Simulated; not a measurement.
# AuS: one candidate structure

Aim: relax AuS from this start, GeS type (Pnma, No. 62), and see where it ends.

Program: an electronic-structure code. Level of theory: DFT PBE, scalar-relativistic, plane waves, PAW. These are calculated values, not measurements.

1 further run of the same task is left out (set aside as unsound or not needed).

## Step 1: The structure to begin with

Symmetry: Pnma, No. 62, orthorhombic system. The conventional cell has a = 10.901 Å, b = 3.811 Å, c = 4.490 Å, α = 90.00°, β = 90.00°, γ = 90.00°. S (site symmetry m) has 3 Au at 2.57 to 2.61 Å as nearest neighbours. Au (site symmetry m) has 3 S at 2.57 to 2.61 Å as nearest neighbours.

Coordinates:

```cif
data_structure
_symmetry_space_group_name_H-M 'P 1'
_symmetry_Int_Tables_number 1
_cell_length_a 10.9006
_cell_length_b 3.8110
_cell_length_c 4.4897
_cell_angle_alpha 90.000
_cell_angle_beta 90.000
_cell_angle_gamma 90.000
_cell_volume 186.51
loop_
_atom_site_label
_atom_site_type_symbol
_atom_site_fract_x
_atom_site_fract_y
_atom_site_fract_z
_atom_site_occupancy
S1 S 0.85200 0.25000 0.50300 1
S2 S 0.14800 0.75000 0.49700 1
S3 S 0.64800 0.75000 0.00300 1
S4 S 0.35200 0.25000 0.99700 1
Au1 Au 0.12100 0.25000 0.10600 1
Au2 Au 0.87900 0.75000 0.89400 1
Au3 Au 0.37900 0.75000 0.60600 1
Au4 Au 0.62100 0.25000 0.39400 1
```

## Step 2: Quick check of gap, pressure and forces

input.yaml

```yaml
crystal:
  lattice:
    - [10.9005808956, 0.0, 0.0]
    - [0.0, 3.8110268457, 0.0]
    - [0.0, 0.0, 4.4897028593]
  atoms:
    - { symbol: S, position: [0.852, 0.25, 0.503] }
    - { symbol: S, position: [0.148, 0.75, 0.497] }
    - { symbol: S, position: [0.648, 0.75, 0.003] }
    - { symbol: S, position: [0.352, 0.25, 0.997] }
    - { symbol: Au, position: [0.121, 0.25, 0.106] }
    - { symbol: Au, position: [0.879, 0.75, 0.894] }
    - { symbol: Au, position: [0.379, 0.75, 0.606] }
    - { symbol: Au, position: [0.621, 0.25, 0.394] }
basis:
  ecutwfc: 420
kpoints:
  mp_grid: { grid: [2, 6, 4] }
hamiltonian:
  xc: pbe
scf:
  occupations: { method: gaussian, width: 0.1 }
  lower_state_search: "off"
output:
  forces: true
  stress: true
  eigenvalues: true
```

Started as:

```
> dft run input.yaml --threads 1 --pin off --max-ram 2560MiB --backend cpu --events-out ev --progress --plain --runs-dir out
```

What it wrote, cut to the lines that bear on the results:

```text
[...]
SCF converged after 7 iterations
Free energy (F): -56200.859937 eV
[...]
E sigma→0 (E₀):  -56200.834543 eV
Entropy (-TS):   -0.050787 eV (-6.348 meV/atom)
Fermi energy:    8.631973 eV
[...]
--- Forces (eV/Å), atoms counted from 1 ---
  atom   1  S      0.02545781    -0.00000000     0.25015080
  atom   2  S     -0.02545781     0.00000000    -0.25015080
  atom   3  S     -0.02545781    -0.00000000     0.25015080
  atom   4  S      0.02545781     0.00000000    -0.25015080
  atom   5  Au     0.16375446     0.00000000     0.34551340
  atom   6  Au    -0.16375446    -0.00000000    -0.34551340
  atom   7  Au    -0.16375446     0.00000000     0.34551340
  atom   8  Au     0.16375446    -0.00000000    -0.34551340
[...]
--- Stress (GPa, compression-positive) ---
       -9.222135       0.000000      -0.000000
        0.000000      -7.626373       0.000000
       -0.000000       0.000000     -10.612188
  P = ⅓ Tr σ = -9.1536 GPa (-91.536 kbar)
--- Band table (eV; the first three rows and the last of 24) ---
[...]
```

It took 14 s on 1 thread of Arm Neoverse V2, shared host; peak memory 0.5 GiB.

From the probe: pressure -9.2 GPa, largest force 0.38 eV/Å, gap on this mesh none (metal). Stress or forces are large, so a loose relaxation on a coarse mesh comes first.

## Step 3: Coarse relaxation

input.yaml, as its differences from that of step 2:

```diff
@@ -17,3 +17,3 @@
 kpoints:
-  mp_grid: { grid: [2, 6, 4] }
+  mp_grid: { grid: [2, 4, 4] }
 hamiltonian:
@@ -27 +27,6 @@
   eigenvalues: true
+relax:
+  adjacent_minimum: "off"
+  f_tol: 0.04
+  max_steps: 70
+  cell: { stress_tol: 0.4 }
```

Started as:

```
> dft run input.yaml --threads 1 --pin off --max-ram 2560MiB --backend cpu --events-out ev --progress --plain --runs-dir out
```

What it wrote:

```text
Warning: RAYON_NUM_THREADS=1 ignored (pool sized by the plan → 1); use --threads N
Engine: dft, aarch64-unknown-linux-gnu
Pseudopotentials: kind: paw
Pseudopotential: S, paw, valence charge 6, recommended cutoff 420 eV (normal), S.paw
Pseudopotential: Au, paw, valence charge 19, recommended cutoff 420 eV (normal), Au.paw
Functional definition: PBE
  parameter kappa = 0.804
  parameter beta = 0.06672455060314922
  exchange = pbe_x(kappa = kappa, mu = beta*pi^2/3)
  correlation = pbe_c(beta = beta)
Crystal: 8 atoms, lattice volume = 186.513 Å³
Basis set: ecut = 420 eV, 3675 PW (Γ), exchange–correlation on 150×54×64 points (8 copies of the dense FFT grid, shifted against one another)
Bands: 60, of which v1, the nominal top of the filled ones, is band 50 counted from 1 (49 counted from 0)
Symmetry: 8 space group operations
Space group: Pnma (ITA 62), of the structure as read, at distance tolerance 5.7e-5 Å
k-points: 18 of 32
Non-local potential: S, projectors of the file, l = 0: 2, l = 1: 2, l = 2: 2
Non-local potential: Au, projectors of the file, l = 0: 3, l = 1: 2, l = 2: 2, l = 3: 1
PAW form: soft (Blöchl's): semilocal exchange-correlation on the pseudo side does not see the compensation charge
PAW one-centre angular grid: S, 110 points (default); XC on 64 Gauss nodes
PAW one-centre angular grid: Au, 590 points (default); XC on 64 Gauss nodes
Initial density: superposition of atomic densities (neutral atoms: chi_scale 0, normalization atom), corrected by the library's trained network
Initial wavefunctions: pseudopotential atomic-orbital guess
Functional: x = pbe(κ = 0.804, μ = 0.2195149727645171), c = pbe(β = 0.06672455060314922)
SCF iter   1: F=—  HF=-56200.927691 eV  |F-HF|=—  |Δ(HF+E_count)|=         —  Δρ=3.79e-3  dr2=2.55e-2  ethr=1.77e-3  ⟨swp⟩=6.7  Hψ=4010  notcnv=0  defer=4
preconditioner: auto → Kerker (q_TF=auto, 2.459 Å⁻¹)  [metal: Δε(μ)=0.021 eV  Ē_g=7.607 eV  σ=0.100 eV  W_gap=0.12  n_scr=56 (ndim 8)  ℏωp=22.4 eV  f_vac=0.001  D(μ)=8.85/eV (n_scr^D=80)]
SCF iter   2: F=—  HF=-56200.926787 eV  |F-HF|=—  |Δ(HF+E_count)|=   9.04e-4  Δρ=2.12e-3  dr2=8.70e-3  ethr=2.55e-5  ⟨swp⟩=1.7  Hψ=1370  notcnv=0  defer=7
SCF iter   3: F=—  HF=-56200.925536 eV  |F-HF|=—  |Δ(HF+E_count)|=   1.25e-3  Δρ=2.61e-4  dr2=1.63e-4  ethr=8.70e-6  ⟨swp⟩=2.0  Hψ=1624  notcnv=0  defer=7
SCF iter   4: F=—  HF=-56200.925556 eV  |F-HF|=—  |Δ(HF+E_count)|=   1.98e-5  Δρ=1.00e-4  dr2=3.79e-5  ethr=1.63e-7  ⟨swp⟩=2.2  Hψ=1567  notcnv=0  defer=7
SCF iter   5: F=—  HF=-56200.925722 eV  |F-HF|=—  |Δ(HF+E_count)|=   1.66e-4  Δρ=2.67e-5  dr2=2.26e-6  ethr=3.79e-8  ⟨swp⟩=2.0  Hψ=1552  notcnv=0  defer=7
SCF iter   6: F=—  HF=-56200.925723 eV  |F-HF|=—  |Δ(HF+E_count)|=   8.23e-7  Δρ=9.27e-6  dr2=3.53e-7  ethr=2.26e-9  ⟨swp⟩=2.0  Hψ=1549  notcnv=0  defer=7
SCF iter   7: F=-56200.925723 eV  HF=-56200.925723 eV  |F-HF|=6.84e-10  |Δ(HF+E_count)|=   7.41e-8  Δρ=3.27e-6  dr2=3.97e-8  ethr=1.00e-10  ⟨swp⟩=9.1  Hψ=4305  notcnv=0
SCF 1 converged in 7 iterations: F = -56200.925723 eV  dr2 = 3.97e-8
relax step   1: F+E_penalty+E_count = -56200.92572289 eV  Δ(F+E_penalty+E_count) = +0.000e0 eV  max|allowed force component| = 4.834e-1 eV/Å  Δτ_max = 0.0000 Å  P = -9.237 GPa  Ω = 186.513 Å³  (7 SCF iters, dr2 threshold 1.00e-7 eV, accepted)
[... from here on, the SCF cycles and remarks between the steps are left out ...]
relax step   2: F+E_penalty+E_count = -56201.97239652 eV  Δ(F+E_penalty+E_count) = -1.047e0 eV  max|allowed force component| = 3.580e-1 eV/Å  Δτ_max = 0.0361 Å  P = -3.955 GPa  Ω = 164.250 Å³  energy of the carried Pulay correction = +3.630e-3 eV  (6 SCF iters, dr2 threshold 8.00e-7 eV, accepted)
relax step   3: F+E_penalty+E_count = -56202.43129040 eV  Δ(F+E_penalty+E_count) = -4.589e-1 eV  max|allowed force component| = 3.762e-1 eV/Å  Δτ_max = 0.1094 Å  P = +2.192 GPa  Ω = 148.343 Å³  energy of the carried Pulay correction = +6.520e-3 eV  (6 SCF iters, dr2 threshold 8.00e-7 eV, accepted)
relax step   4: F+E_penalty+E_count = -56202.65221778 eV  Δ(F+E_penalty+E_count) = -2.209e-1 eV  max|allowed force component| = 3.265e-1 eV/Å  Δτ_max = 0.1988 Å  P = +4.506 GPa  Ω = 144.631 Å³  energy of the carried Pulay correction = +7.235e-3 eV  (6 SCF iters, dr2 threshold 8.00e-7 eV, accepted)
relax step   5: F+E_penalty+E_count = -56203.18890051 eV  Δ(F+E_penalty+E_count) = -5.367e-1 eV  max|allowed force component| = 3.172e-1 eV/Å  Δτ_max = 0.1627 Å  P = +0.042 GPa  Ω = 154.882 Å³  energy of the carried Pulay correction = +5.299e-3 eV  (7 SCF iters, dr2 threshold 8.00e-7 eV, accepted)
relax step   6: F+E_penalty+E_count = -56203.31004442 eV  Δ(F+E_penalty+E_count) = -1.211e-1 eV  max|allowed force component| = 9.689e-1 eV/Å  Δτ_max = 0.1948 Å  P = +4.936 GPa  Ω = 152.468 Å³  energy of the carried Pulay correction = +5.744e-3 eV  (7 SCF iters, dr2 threshold 8.00e-7 eV, accepted)
relax step   7: F+E_penalty+E_count = -56203.90977322 eV  Δ(F+E_penalty+E_count) = -5.997e-1 eV  max|allowed force component| = 8.055e-1 eV/Å  Δτ_max = 0.2000 Å  P = +3.336 GPa  Ω = 154.112 Å³  energy of the carried Pulay correction = +5.440e-3 eV  (6 SCF iters, dr2 threshold 8.00e-7 eV, accepted)
relax step   8: F+E_penalty+E_count = -56204.27539515 eV  Δ(F+E_penalty+E_count) = -3.656e-1 eV  max|allowed force component| = 1.018e-1 eV/Å  Δτ_max = 0.1143 Å  P = +1.078 GPa  Ω = 157.398 Å³  energy of the carried Pulay correction = +4.842e-3 eV  (6 SCF iters, dr2 threshold 8.00e-7 eV, accepted)
relax step   9: F+E_penalty+E_count = -56204.31913693 eV  Δ(F+E_penalty+E_count) = -4.374e-2 eV  max|allowed force component| = 8.407e-2 eV/Å  Δτ_max = 0.0460 Å  P = +0.309 GPa  Ω = 161.096 Å³  energy of the carried Pulay correction = +4.182e-3 eV  (7 SCF iters, dr2 threshold 8.00e-7 eV, accepted)
relax step  10: F+E_penalty+E_count = -56204.34710521 eV  Δ(F+E_penalty+E_count) = -2.797e-2 eV  max|allowed force component| = 7.750e-2 eV/Å  Δτ_max = 0.0545 Å  P = +0.101 GPa  Ω = 162.877 Å³  energy of the carried Pulay correction = +3.869e-3 eV  (6 SCF iters, dr2 threshold 8.00e-7 eV, accepted)
relax step  11: F+E_penalty+E_count = -56204.37502442 eV  Δ(F+E_penalty+E_count) = -2.792e-2 eV  max|allowed force component| = 1.869e-1 eV/Å  Δτ_max = 0.0696 Å  P = -0.318 GPa  Ω = 164.009 Å³  energy of the carried Pulay correction = +3.671e-3 eV  (6 SCF iters, dr2 threshold 3.75e-7 eV, accepted)
relax step  12: F+E_penalty+E_count = -56204.51468001 eV  Δ(F+E_penalty+E_count) = -1.397e-1 eV  max|allowed force component| = 4.295e-1 eV/Å  Δτ_max = 0.1368 Å  P = -0.924 GPa  Ω = 165.224 Å³  energy of the carried Pulay correction = +3.461e-3 eV  (7 SCF iters, dr2 threshold 8.00e-7 eV, accepted)
relax step  13: F+E_penalty+E_count = -56204.76156680 eV  Δ(F+E_penalty+E_count) = -2.469e-1 eV  max|allowed force component| = 5.072e-1 eV/Å  Δτ_max = 0.1948 Å  P = -2.223 GPa  Ω = 163.943 Å³  energy of the carried Pulay correction = +3.683e-3 eV  (6 SCF iters, dr2 threshold 8.00e-7 eV, accepted)
relax step  14: F+E_penalty+E_count = -56204.97329625 eV  Δ(F+E_penalty+E_count) = -2.117e-1 eV  max|allowed force component| = 2.013e-1 eV/Å  Δτ_max = 0.1904 Å  P = +1.926 GPa  Ω = 158.917 Å³  energy of the carried Pulay correction = +4.569e-3 eV  (6 SCF iters, dr2 threshold 8.00e-7 eV, accepted)
relax step  15: F+E_penalty+E_count = -56205.10872347 eV  Δ(F+E_penalty+E_count) = -1.354e-1 eV  max|allowed force component| = 1.885e-1 eV/Å  Δτ_max = 0.1944 Å  P = -1.008 GPa  Ω = 162.268 Å³  energy of the carried Pulay correction = +3.975e-3 eV  (7 SCF iters, dr2 threshold 8.00e-7 eV, accepted)
relax step  16: F+E_penalty+E_count = -56205.09643329 eV  Δ(F+E_penalty+E_count) = +1.229e-2 eV  max|allowed force component| = 2.808e-1 eV/Å  Δτ_max = 0.1672 Å  P = -1.217 GPa  Ω = 165.448 Å³  energy of the carried Pulay correction = +3.423e-3 eV  (6 SCF iters, dr2 threshold 8.00e-7 eV, rejected (line search))
relax step  17: F+E_penalty+E_count = -56205.15162854 eV  Δ(F+E_penalty+E_count) = -4.291e-2 eV  max|allowed force component| = 8.179e-2 eV/Å  Δτ_max = 0.0793 Å  P = -0.026 GPa  Ω = 162.464 Å³  energy of the carried Pulay correction = +3.941e-3 eV  (7 SCF iters, accepted)
relax step  18: F+E_penalty+E_count = -56205.13957689 eV  Δ(F+E_penalty+E_count) = +1.205e-2 eV  max|allowed force component| = 1.304e-1 eV/Å  Δτ_max = 0.0941 Å  P = -0.151 GPa  Ω = 161.328 Å³  energy of the carried Pulay correction = +4.141e-3 eV  (6 SCF iters, dr2 threshold 4.18e-7 eV, rejected (line search))
relax step  19: F+E_penalty+E_count = -56205.15748670 eV  Δ(F+E_penalty+E_count) = -5.858e-3 eV  max|allowed force component| = 1.510e-2 eV/Å  Δτ_max = 0.0338 Å  P = -0.050 GPa  Ω = 162.099 Å³  energy of the carried Pulay correction = +4.005e-3 eV  (7 SCF iters, accepted)
relax step  20: F+E_penalty+E_count = -56205.39927287 eV  Δ(F+E_penalty+E_count) = -2.418e-1 eV  max|allowed force component| = 1.685e-2 eV/Å  Δτ_max = 0.0000 Å  P = +2.048 GPa  Ω = 162.099 Å³  stress off target by 5.75e0 GPa  SCF on the basis re-selected at this cell (its energy is not comparable with the rows above)  (6 SCF iters)
relax step  21: F+E_penalty+E_count = -56205.44186238 eV  Δ(F+E_penalty+E_count) = -4.259e-2 eV  max|allowed force component| = 4.490e-2 eV/Å  Δτ_max = 0.0123 Å  P = +2.054 GPa  Ω = 161.368 Å³  energy of the carried Pulay correction = +1.512e-4 eV  (6 SCF iters, dr2 threshold 8.00e-7 eV, accepted)
relax step  22: F+E_penalty+E_count = -56205.48860724 eV  Δ(F+E_penalty+E_count) = -4.674e-2 eV  max|allowed force component| = 3.125e-2 eV/Å  Δτ_max = 0.0198 Å  P = +0.882 GPa  Ω = 163.651 Å³  energy of the carried Pulay correction = -3.292e-4 eV  (6 SCF iters, dr2 threshold 8.00e-7 eV, accepted)
relax step  23: F+E_penalty+E_count = -56205.50060899 eV  Δ(F+E_penalty+E_count) = -1.200e-2 eV  max|allowed force component| = 1.595e-2 eV/Å  Δτ_max = 0.0132 Å  P = +0.153 GPa  Ω = 165.336 Å³  energy of the carried Pulay correction = -6.756e-4 eV  (6 SCF iters, dr2 threshold 8.00e-7 eV, accepted)
relax step  24: F+E_penalty+E_count = -56205.50119049 eV  Δ(F+E_penalty+E_count) = -5.815e-4 eV  max|allowed force component| = 1.602e-2 eV/Å  Δτ_max = 0.0000 Å  P = +0.152 GPa  Ω = 165.336 Å³  stress off target by 2.51e-1 GPa  SCF on the basis re-selected at this cell (its energy is not comparable with the rows above)  (6 SCF iters)
basis re-selected at this cell: Δ(F+E_penalty+E_count) = -5.815e-4 eV, ΔP = -0.001 GPa vs the last step (what re-selecting the basis moved, of the pressure what is left beyond the Pulay correction that the steps carried, after the strain that the cell walked since its last selection, with what the two solves' SCF thresholds leave and, on support functions, any second-order correction that the steps lacked; it is no measure of the basis error at this ecutwfc). The dense FFT grid was sized anew with the basis: this SCF ran on 48×36×32 points, the steps before it on 50×36×32, so part of this shift can come from that change (see relax.cell in the input reference). This SCF's stress stands 2.51e-1 GPa from its target on what of the cell is left free (relax.cell.stress_tol is 4.00e-1 GPa) and its largest allowed force component is 1.60e-2 eV/Å (relax.f_tol is 4.00e-2 eV/Å): within both
SCF converged after 6 iterations
Free energy (F): -56205.501190 eV
Harris-Foulkes:  -56205.501190 eV  (|F-HF|=1.46e-11)
Internal energy: -56205.498154 eV  (E = F + TS)
E sigma→0 (E₀):  -56205.499672 eV
Entropy (-TS):   -0.003037 eV (-0.380 meV/atom)
Fermi energy:    11.048674 eV
--- Per-component energies (eV) ---
  E_band       = -1452.116482
  E_kinetic    = 2837.323911
  E_local      = -10788.955678  (includes V_loc(G=0)·N_el)
  E_nonlocal   = 410.403581
  E_hartree    = 4499.501234
  E_xc         = -1296.151181
  E_vxc        = -1444.827636  (∫ρ·V_xc dr)
  E_paw        = -41226.730465  (= ΣΔE_a)
  E_vpaw       = -1465.068796  (= ΣTr[D̂ρ^β])
  E_aug_tail   = 0.005655  (compensation charges beyond the density's cutoff)
  E_ewald      = -10640.895210
  E_smearing   = -0.003037  (= −TS)
  E_closure    = -0.000000  (closes the sum)
  Σ components = -56205.501190   (vs F -56205.501190, Δ=0.00e0)
--- Forces (eV/Å), atoms counted from 1 ---
  atom   1  S     -0.00289086    -0.00000000     0.01602134
  atom   2  S      0.00289086     0.00000000    -0.01602134
  atom   3  S      0.00289086    -0.00000000     0.01602134
  atom   4  S     -0.00289086     0.00000000    -0.01602134
  atom   5  Au     0.00761760     0.00000000    -0.00765894
  atom   6  Au    -0.00761760    -0.00000000     0.00765894
  atom   7  Au    -0.00761760     0.00000000    -0.00765894
  atom   8  Au     0.00761760    -0.00000000     0.00765894
  max |Σ_I F_I| component: 3.47e-18 eV/Å
--- Stress (GPa, compression-positive) ---
        0.119355      -0.000000       0.000000
       -0.000000       0.250636      -0.000000
        0.000000      -0.000000       0.087051
  P = ⅓ Tr σ = 0.1523 GPa (1.523 kbar)
--- Band table (eV; the first three rows and the last of 18) ---
  k-point 0: bands = ["-94.4479", "-94.4478", "-94.4478", "-94.4477", "-46.1099", "-46.1077", "-46.1038", "-46.1032", "-45.9161", "-45.9144", "-45.9124", "-45.9116", "-45.6584", "-45.6570", "-45.6550", "-45.6542", "-3.5913", "-2.4971", "-2.2084", "-1.9401", "4.1488", "4.4598", "4.6163", "4.6764", "4.7889", "5.3079", "6.3999", "6.4618", "6.5830", "6.6097", "6.7961", "7.0010", "7.0543", "7.0607", "7.1740", "7.1926", "7.2458", "7.5339", "7.5619", "7.8308", "8.0300", "8.2399", "8.3914", "8.6127", "8.8112", "8.8920", "9.1917", "9.5623", "9.6414", "9.7253", "9.9881", "10.5899", "12.7808", "13.1602", "13.2379", "15.3624", "15.4244", "15.5242", "17.9189", "18.1426"]
[... 3 lines left out ...]
--- Relaxed structure (22 steps of the walk, 20 accepted, 2 SCFs on fresh bases) ---
  F+E_penalty+E_count = -56205.50119049 eV   max|allowed force component| = 1.602e-2 eV/Å   (the final SCF, on the basis selected at the relaxed cell)
  cell:  # Å, volume = 165.3356 Å³
    - [7.131093806487878, 8.267362593531257e-33, 1.3549369103573025e-32]
    - [8.34919306968401e-34, 5.0556273294586225, -5.331231079868537e-33]
    - [5.580678845342809e-33, -6.280628395436653e-33, 4.586011553980456]
  atoms:
    - { symbol: S, position: [0.8833979093314255, 0.25, 0.5999404232915125] }
    - { symbol: S, position: [0.1166020906685741, 0.7500000000000001, 0.4000595767084874] }
    - { symbol: S, position: [0.6166020906685739, 0.7500000000000001, 0.09994042329151251] }
    - { symbol: S, position: [0.3833979093314258, 0.25, 0.9000595767084876] }
    - { symbol: Au, position: [0.14450727482617276, 0.25, 0.2707988462318312] }
    - { symbol: Au, position: [0.8554927251738274, 0.7500000000000001, 0.729201153768169] }
    - { symbol: Au, position: [0.3554927251738274, 0.7500000000000001, 0.7707988462318309] }
    - { symbol: Au, position: [0.6445072748261728, 0.25, 0.2292011537681688] }
```

Run time: 5 min. Hardware: 1 thread of Arm Neoverse V2, shared host; peak memory 0.52 GiB.

Step by step:

```csv
step,E - E(step 1) (eV/cell),largest force component (eV/Å),pressure (GPa),volume (Å³)
1,0.0000,0.4834,-9.24,186.51
2,-1.0467,0.3580,-3.95,164.25
3,-1.5056,0.3762,2.19,148.34
4,-1.7265,0.3265,4.51,144.63
5,-2.2632,0.3172,0.04,154.88
6,-2.3843,0.9689,4.94,152.47
7,-2.9840,0.8055,3.34,154.11
8,-3.3497,0.1018,1.08,157.40
9,-3.3934,0.0841,0.31,161.10
10,-3.4214,0.0775,0.10,162.88
11,-3.4493,0.1869,-0.32,164.01
12,-3.5890,0.4295,-0.92,165.22
13,-3.8358,0.5072,-2.22,163.94
14,-4.0476,0.2013,1.93,158.92
15,-4.1830,0.1885,-1.01,162.27
16,-4.1707,0.2808,-1.22,165.45
17,-4.2259,0.0818,-0.03,162.46
18,-4.2139,0.1304,-0.15,161.33
19,-4.2318,0.0151,-0.05,162.10
20,-4.4736,0.0169,2.05,162.10
21,-4.5161,0.0449,2.05,161.37
22,-4.5629,0.0312,0.88,163.65
23,-4.5749,0.0160,0.15,165.34
24,-4.5755,0.0160,0.15,165.34
```

Step 1 is the start. Steps 20, 24 each repeat the geometry before them on a plane-wave basis chosen anew, so the energy can jump there without any move. Steps 16, 18 were tried and not accepted.

|  | before | after | change |
| --- | --- | --- | --- |
| a (Å) | 10.901 | 7.131 | -34.6 % |
| b (Å) | 3.811 | 5.056 | +32.7 % |
| c (Å) | 4.490 | 4.586 | +2.1 % |
| volume (Å³/atom) | 23.31 | 20.67 | -11.4 % |
| shortest distance (Å) | 2.565 | 2.397 | -6.6 % |
| space group (0.01 Å) | Pnma | Pnma | same |

The run keeps the 8 symmetry operations of the start, so it could not have lowered the symmetry.

(Part 1 of 4 ends here.)
